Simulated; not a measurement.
# C6H2F4O2: geometry at several levels, part 2 of 2

Aim: geometry at several levels, for C6H2F4O2, with the cost of each level.

Gaussian bases.

### Step 4. Relaxation, HF/6-31G*

The input, input.yaml:

```yaml
crystal:
  periodic: [false, false, false]
  atoms:
    - { symbol: O, position_ang: [-2.56008484, -1.09814968, -0.01929538] }
    - { symbol: C, position_ang: [-1.31020462, -0.57776936, -0.00717081] }
    - { symbol: C, position_ang: [-0.1753966, -1.38667941, 0.19637539] }
    - { symbol: F, position_ang: [-0.38571398, -2.711671, 0.38136198] }
    - { symbol: C, position_ang: [1.12868727, -0.86478543, 0.21274798] }
    - { symbol: O, position_ang: [2.19237127, -1.6790831, 0.41291042] }
    - { symbol: C, position_ang: [1.2752989, 0.52201093, 0.01342105] }
    - { symbol: F, position_ang: [2.52991131, 1.02910004, 0.02782507] }
    - { symbol: C, position_ang: [0.165975, 1.35484354, -0.19186012] }
    - { symbol: F, position_ang: [0.33794108, 2.66775904, -0.37750864] }
    - { symbol: C, position_ang: [-1.12822843, 0.80692824, -0.20343037] }
    - { symbol: F, position_ang: [-2.18819814, 1.60115899, -0.39960314] }
    - { symbol: H, position_ang: [-2.47352089, -2.06087796, 0.13236595] }
    - { symbol: H, position_ang: [2.99444269, -1.11948484, 0.3864906] }
basis:
  gaussian: { orbitals: "6-31G*" }
hamiltonian:
  xc: hf
relax:
  f_tol: 0.004
  max_steps: 150
```

Command:

```sh
> dft run input.yaml --threads 4 --pin off --max-ram 10240MiB --backend cpu --events-out ev --progress --plain --runs-dir out
```

Output (excerpt; [...] marks lines left out):

```text
Warning: RAYON_NUM_THREADS=4 ignored (pool sized by the plan → 4); use --threads N
[...]
Functional definition: HF
[...]
1882 factors; integrals over basis functions are off by at most 3.6e-4 eV
[...]
mean field -21109.80445793 eV, -775.7710050895 hartree, gradient 2.2e-5 eV, S^2 0.000000; 0 other end points of the search recorded, 0 dependent functions left out
[...]
reference -21109.80445793 eV, -775.7710050895 hartree; 45, 45 occupied and 139, 139 virtual orbitals, 1882 factors
relax step   1: F+E_penalty+E_count = -21109.80445793 eV  Δ(F+E_penalty+E_count) = +0.000e0 eV  max|allowed force component| = 1.569e0 eV/Å  Δτ_max = 0.0000 Å  (36 SCF iters, accepted)
[...]
relax step   6: F+E_penalty+E_count = -21110.04446780 eV  Δ(F+E_penalty+E_count) = -7.295e-6 eV  max|allowed force component| = 7.891e-3 eV/Å  Δτ_max = 0.0006 Å  (30 SCF iters, accepted)
[...]
Atom 4 at     1.116408    -0.841687     0.208198 Å, force    -0.001266     0.000183    -0.000015 eV/Å
Atom 5 at     2.162203    -1.654823     0.406658 Å, force     0.000325    -0.000296     0.000019 eV/Å
Atom 6 at     1.254578     0.517737     0.013053 Å, force     0.000450    -0.000713     0.000157 eV/Å
Atom 7 at     2.480520     1.037408     0.023415 Å, force     0.000087    -0.000223     0.000031 eV/Å
Atom 8 at     0.158095     1.326744    -0.188433 Å, force    -0.001146    -0.000036    -0.000068 eV/Å
Atom 9 at     0.323930     2.619103    -0.371442 Å, force    -0.000399    -0.000055    -0.000038 eV/Å
Atom 10 at    -1.106166     0.784535    -0.198162 Å, force     0.000533    -0.000151     0.000117 eV/Å
Atom 11 at    -2.152402     1.565393    -0.391755 Å, force    -0.000190     0.000216    -0.000075 eV/Å
Atom 12 at    -2.487806    -2.023187     0.125476 Å, force     0.000237     0.000089     0.000008 eV/Å
Atom 13 at     2.970587    -1.157302     0.390114 Å, force     0.000260    -0.000049     0.000026 eV/Å
Dipole moment:     0.271321    -0.327154     0.069011 e Å
```

Run time: 27 s. Hardware: 4 threads of Arm Neoverse V1, shared host; peak memory 0.67 GiB.

Relaxation path:

```csv
step,energy from step 1 (eV),largest force component (eV/Å)
1,0.0000,1.5692
2,-0.2225,0.4924
3,-0.2386,0.0796
4,-0.2396,0.0305
5,-0.2400,0.0123
6,-0.2400,0.0079
7,-0.2400,0.0022
```

Step 1 is the start.

Before: Bond lengths: O1–C2 1.354 Å, C2–C3 1.408 Å, C3–F4 1.354 Å, C3–C5 1.405 Å, C5–O6 1.354 Å, C5–C7 1.409 Å, C7–F8 1.353 Å, C7–C9 1.402 Å, C9–F10 1.337 Å, C2–C11 1.410 Å, C9–C11 1.405 Å, C11–F12 1.339 Å, O1–H13 0.978 Å, O6–H14 0.978 Å. Angles (14 of 20 angles, heavy atoms first): O1–C2–C3 121.6°, O1–C2–C11 119.7°, C3–C2–C11 118.7°, C2–C3–F4 117.2°, C2–C3–C5 122.4°, F4–C3–C5 120.4°, C3–C5–O6 120.5°, C3–C5–C7 117.4°, O6–C5–C7 122.1°, C5–C7–F8 117.6°, C5–C7–C9 121.5°, F8–C7–C9 120.8°, C7–C9–F10 120.1°, C7–C9–C11 119.9°.

After: Bond lengths: O1–C2 1.339 Å, C2–C3 1.381 Å, C3–F4 1.332 Å, C3–C5 1.382 Å, C5–O6 1.340 Å, C5–C7 1.380 Å, C7–F8 1.332 Å, C7–C9 1.377 Å, C9–F10 1.316 Å, C2–C11 1.385 Å, C9–C11 1.376 Å, C11–F12 1.320 Å, O1–H13 0.949 Å, O6–H14 0.949 Å. Angles (14 of 20 angles, heavy atoms first): O1–C2–C3 122.2°, O1–C2–C11 119.3°, C3–C2–C11 118.5°, C2–C3–F4 117.6°, C2–C3–C5 122.5°, F4–C3–C5 119.9°, C3–C5–O6 119.8°, C3–C5–C7 117.5°, O6–C5–C7 122.7°, C5–C7–F8 118.4°, C5–C7–C9 121.3°, F8–C7–C9 120.3°, C7–C9–F10 119.8°, C7–C9–C11 120.1°.

### Step 5. Relaxation, LDA/def2-SVP

Edit input.yaml of step 4 so:

```diff
@@ -18,5 +18,5 @@
 basis:
-  gaussian: { orbitals: "6-31G*" }
+  gaussian: { orbitals: def2-SVP }
 hamiltonian:
-  xc: hf
+  xc: lda
 relax:
```

Command:

```sh
> dft run input.yaml --threads 4 --pin off --max-ram 10240MiB --backend cpu --events-out ev --progress --plain --runs-dir out
```

Output (excerpt; [...] marks lines left out):

```text
Warning: RAYON_NUM_THREADS=4 ignored (pool sized by the plan → 4); use --threads N
[...]
Functional definition: SPW92
[...]
1942 factors; their error is unknown
[...]
mean field -21045.32953346 eV, -773.4015953180 hartree, gradient 2.5e-5 eV, S^2 0.000000; 0 other end points of the search recorded, 0 dependent functions left out
[...]
reference -21045.32955642 eV, -773.4015961617 hartree; 45, 45 occupied and 133, 133 virtual orbitals, 1942 factors
relax step   1: F+E_penalty+E_count = -21045.32953346 eV  Δ(F+E_penalty+E_count) = +0.000e0 eV  max|allowed force component| = 9.072e-1 eV/Å  Δτ_max = 0.0000 Å  (33 SCF iters, accepted)
[...]
relax step   5: F+E_penalty+E_count = -21045.40457740 eV  Δ(F+E_penalty+E_count) = -2.050e-4 eV  max|allowed force component| = 6.206e-3 eV/Å  Δτ_max = 0.0062 Å  (33 SCF iters, accepted)
[...]
Atom 4 at     1.113939    -0.866278     0.217177 Å, force    -0.001117     0.002173     0.002063 eV/Å
Atom 5 at     2.174925    -1.653346     0.416936 Å, force    -0.000495    -0.000816    -0.000407 eV/Å
Atom 6 at     1.263796     0.507148    -0.001596 Å, force    -0.000608    -0.000271    -0.001852 eV/Å
Atom 7 at     2.507686     0.990786     0.025718 Å, force     0.000003     0.000504     0.000403 eV/Å
Atom 8 at     0.166936     1.343777    -0.180796 Å, force    -0.000350    -0.001529     0.000770 eV/Å
Atom 9 at     0.339900     2.638354    -0.360347 Å, force     0.000331     0.000364    -0.000109 eV/Å
Atom 10 at    -1.119286     0.801218    -0.216358 Å, force    -0.000306     0.000306     0.000395 eV/Å
Atom 11 at    -2.160825     1.590364    -0.402800 Å, force     0.000109    -0.000087    -0.000280 eV/Å
Atom 12 at    -2.431750    -2.059960     0.147930 Å, force    -0.000217    -0.000120     0.000006 eV/Å
Atom 13 at     2.970649    -1.079393     0.390248 Å, force     0.000423    -0.000390    -0.000147 eV/Å
Dipole moment:     0.246424    -0.322289     0.073409 e Å
```

Wall time 32 s (4 threads of Arm Neoverse V1, shared host); peak memory 0.27 GiB.

Relaxation path:

| step | E - E(step 1) (eV) | largest force component (eV/Å) |
| --- | --- | --- |
| 1 | 0.0000 | 0.9072 |
| 2 | -0.0658 | 0.3393 |
| 3 | -0.0746 | 0.0528 |
| 4 | -0.0748 | 0.0334 |
| 5 | -0.0750 | 0.0062 |
| 6 | -0.0750 | 0.0075 |
| 7 | -0.0751 | 0.0028 |
| 8 | -0.0751 | 0.0027 |
| 9 | -0.0751 | 0.0155 |
| 10 | -0.0753 | 0.0459 |
| 11 | 0.6646 | 2.5386 |
| 12 | -0.0754 | 0.0088 |
| 13 | -0.0745 | 0.0708 |
| 14 | -0.0754 | 0.0056 |
| 15 | -0.0754 | 0.0092 |
| 16 | -0.0755 | 0.0022 |

Step 1 is the start. Steps 11, 13 were tried and not accepted.

Before: Bond lengths: O1–C2 1.354 Å, C2–C3 1.408 Å, C3–F4 1.354 Å, C3–C5 1.405 Å, C5–O6 1.354 Å, C5–C7 1.409 Å, C7–F8 1.353 Å, C7–C9 1.402 Å, C9–F10 1.337 Å, C2–C11 1.410 Å, C9–C11 1.405 Å, C11–F12 1.339 Å, O1–H13 0.978 Å, O6–H14 0.978 Å. Angles (14 of 20 angles, heavy atoms first): O1–C2–C3 121.6°, O1–C2–C11 119.7°, C3–C2–C11 118.7°, C2–C3–F4 117.2°, C2–C3–C5 122.4°, F4–C3–C5 120.4°, C3–C5–O6 120.5°, C3–C5–C7 117.4°, O6–C5–C7 122.1°, C5–C7–F8 117.6°, C5–C7–C9 121.5°, F8–C7–C9 120.8°, C7–C9–F10 120.1°, C7–C9–C11 119.9°.

After: Bond lengths: O1–C2 1.336 Å, C2–C3 1.399 Å, C3–F4 1.335 Å, C3–C5 1.393 Å, C5–O6 1.336 Å, C5–C7 1.399 Å, C7–F8 1.335 Å, C7–C9 1.391 Å, C9–F10 1.318 Å, C2–C11 1.399 Å, C9–C11 1.396 Å, C11–F12 1.320 Å, O1–H13 0.982 Å, O6–H14 0.981 Å. Angles (14 of 20 angles, heavy atoms first): O1–C2–C3 120.7°, O1–C2–C11 120.5°, C3–C2–C11 118.9°, C2–C3–F4 116.5°, C2–C3–C5 122.4°, F4–C3–C5 121.1°, C3–C5–O6 121.6°, C3–C5–C7 117.3°, O6–C5–C7 121.1°, C5–C7–F8 116.9°, C5–C7–C9 121.7°, F8–C7–C9 121.3°, C7–C9–F10 120.3°, C7–C9–C11 119.7°.

### Step 6. Relaxation, PBE-D4/def2-SVP

Edit input.yaml of step 5 so:

```diff
@@ -20,3 +20,4 @@
 hamiltonian:
-  xc: lda
+  xc: pbe
+  dispersion: d4
 relax:
```

Command:

```sh
> dft run input.yaml --threads 4 --pin off --max-ram 10240MiB --backend cpu --events-out ev --progress --plain --runs-dir out
```

Output (excerpt; [...] marks lines left out):

```text
Warning: RAYON_NUM_THREADS=4 ignored (pool sized by the plan → 4); use --threads N
[...]
[... 1 set-up line as earlier in the session ...]
[...]
1942 factors; their error is unknown
[...]
mean field -21176.95909923 eV, -778.2388926383 hartree, gradient 6.1e-5 eV, S^2 0.000000; 0 other end points of the search recorded, 0 dependent functions left out
[...]
reference -21176.95912349 eV, -778.2388935297 hartree; 45, 45 occupied and 133, 133 virtual orbitals, 1942 factors
relax step   1: F+E_penalty+E_count = -21177.38073410 eV  Δ(F+E_penalty+E_count) = +0.000e0 eV  max|allowed force component| = 1.923e-2 eV/Å  Δτ_max = 0.0000 Å  (32 SCF iters, accepted)
[...]
relax step   3: F+E_penalty+E_count = -21177.38082917 eV  Δ(F+E_penalty+E_count) = -3.292e-5 eV  max|allowed force component| = 3.186e-3 eV/Å  Δτ_max = 0.0027 Å  (34 SCF iters, accepted)
[...]
Atom 4 at     1.127289    -0.864907     0.217594 Å, force     0.002078    -0.002511    -0.002755 eV/Å
Atom 5 at     2.192387    -1.676969     0.419206 Å, force    -0.001340     0.000266     0.001626 eV/Å
Atom 6 at     1.275184     0.518765    -0.000104 Å, force     0.000361     0.000874     0.000912 eV/Å
Atom 7 at     2.530022     1.025325     0.024037 Å, force    -0.000428     0.000096    -0.000577 eV/Å
Atom 8 at     0.165748     1.355294    -0.183677 Å, force    -0.000158     0.000312    -0.000523 eV/Å
Atom 9 at     0.338074     2.668138    -0.368227 Å, force    -0.000277     0.000211     0.001170 eV/Å
Atom 10 at    -1.126856     0.805017    -0.215118 Å, force    -0.000822    -0.001181    -0.001100 eV/Å
Atom 11 at    -2.186587     1.600940    -0.404128 Å, force     0.000140     0.000445    -0.000180 eV/Å
Atom 12 at    -2.470157    -2.059861     0.142925 Å, force     0.001279     0.000821     0.000087 eV/Å
Atom 13 at     2.991720    -1.113459     0.395075 Å, force    -0.000671     0.000370    -0.000150 eV/Å
Dipole moment:     0.233266    -0.325342     0.071991 e Å
```

Wall time 30 s (4 threads of Arm Neoverse V1, shared host); peak memory 0.28 GiB.

Relaxation path:

| step | E - E(step 1) (eV) | largest force component (eV/Å) |
| --- | --- | --- |
| 1 | 0.0000 | 0.0192 |
| 2 | -0.0001 | 0.0105 |
| 3 | -0.0001 | 0.0032 |
| 4 | -0.0003 | 0.0229 |
| 5 | -0.0001 | 0.0091 |
| 6 | -0.0002 | 0.0233 |
| 7 | -0.0003 | 0.0176 |
| 8 | -0.0003 | 0.0137 |
| 9 | -0.0003 | 0.0035 |

Step 1 is the start. Steps 5, 6, 8 were tried and not accepted.

Before: Bond lengths: O1–C2 1.354 Å, C2–C3 1.408 Å, C3–F4 1.354 Å, C3–C5 1.405 Å, C5–O6 1.354 Å, C5–C7 1.409 Å, C7–F8 1.353 Å, C7–C9 1.402 Å, C9–F10 1.337 Å, C2–C11 1.410 Å, C9–C11 1.405 Å, C11–F12 1.339 Å, O1–H13 0.978 Å, O6–H14 0.978 Å. Angles (14 of 20 angles, heavy atoms first): O1–C2–C3 121.6°, O1–C2–C11 119.7°, C3–C2–C11 118.7°, C2–C3–F4 117.2°, C2–C3–C5 122.4°, F4–C3–C5 120.4°, C3–C5–O6 120.5°, C3–C5–C7 117.4°, O6–C5–C7 122.1°, C5–C7–F8 117.6°, C5–C7–C9 121.5°, F8–C7–C9 120.8°, C7–C9–F10 120.1°, C7–C9–C11 119.9°.

After: Bond lengths: O1–C2 1.354 Å, C2–C3 1.408 Å, C3–F4 1.354 Å, C3–C5 1.404 Å, C5–O6 1.354 Å, C5–C7 1.408 Å, C7–F8 1.353 Å, C7–C9 1.402 Å, C9–F10 1.337 Å, C2–C11 1.410 Å, C9–C11 1.405 Å, C11–F12 1.339 Å, O1–H13 0.978 Å, O6–H14 0.978 Å. Angles (14 of 20 angles, heavy atoms first): O1–C2–C3 121.5°, O1–C2–C11 119.8°, C3–C2–C11 118.7°, C2–C3–F4 117.1°, C2–C3–C5 122.4°, F4–C3–C5 120.4°, C3–C5–O6 120.6°, C3–C5–C7 117.4°, O6–C5–C7 122.0°, C5–C7–F8 117.5°, C5–C7–C9 121.6°, F8–C7–C9 120.9°, C7–C9–F10 120.1°, C7–C9–C11 119.8°.

### Step 7. The levels compared

```csv
level,O1–C2 (Å),C2–C3 (Å),C2–C11 (Å),rotational constants (MHz),dipole (D),CPU time
HF/STO-3G,1.3950,1.3978,1.4006,"1029.8, 1014, 510.94",1.41,26 s
HF/6-31G*,1.3390,1.3810,1.3851,"1072.4, 1056.5, 532.2",2.07,1.7 min
LDA/def2-SVP,1.3357,1.3986,1.3988,"1059.1, 1042.4, 525.36",1.98,2 min
PBE-D4/def2-SVP,1.3540,1.4082,1.4097,"1037.8, 1022, 514.92",1.95,1.9 min
```

Constants are for the commonest isotopes at the equilibrium geometry; times are CPU times of the relaxations.

### Step 8. What came out

The summary covers parts 1 to 2.

| quantity | value |
| --- | --- |
| O1–C2 at PBE-D4/def2-SVP | 1.354 Å |
| C2–C3 at PBE-D4/def2-SVP | 1.408 Å |
| C2–C11 at PBE-D4/def2-SVP | 1.410 Å |

In words: The O–C distance spreads over 0.059 Å, from LDA/def2-SVP (shortest) to HF/STO-3G.
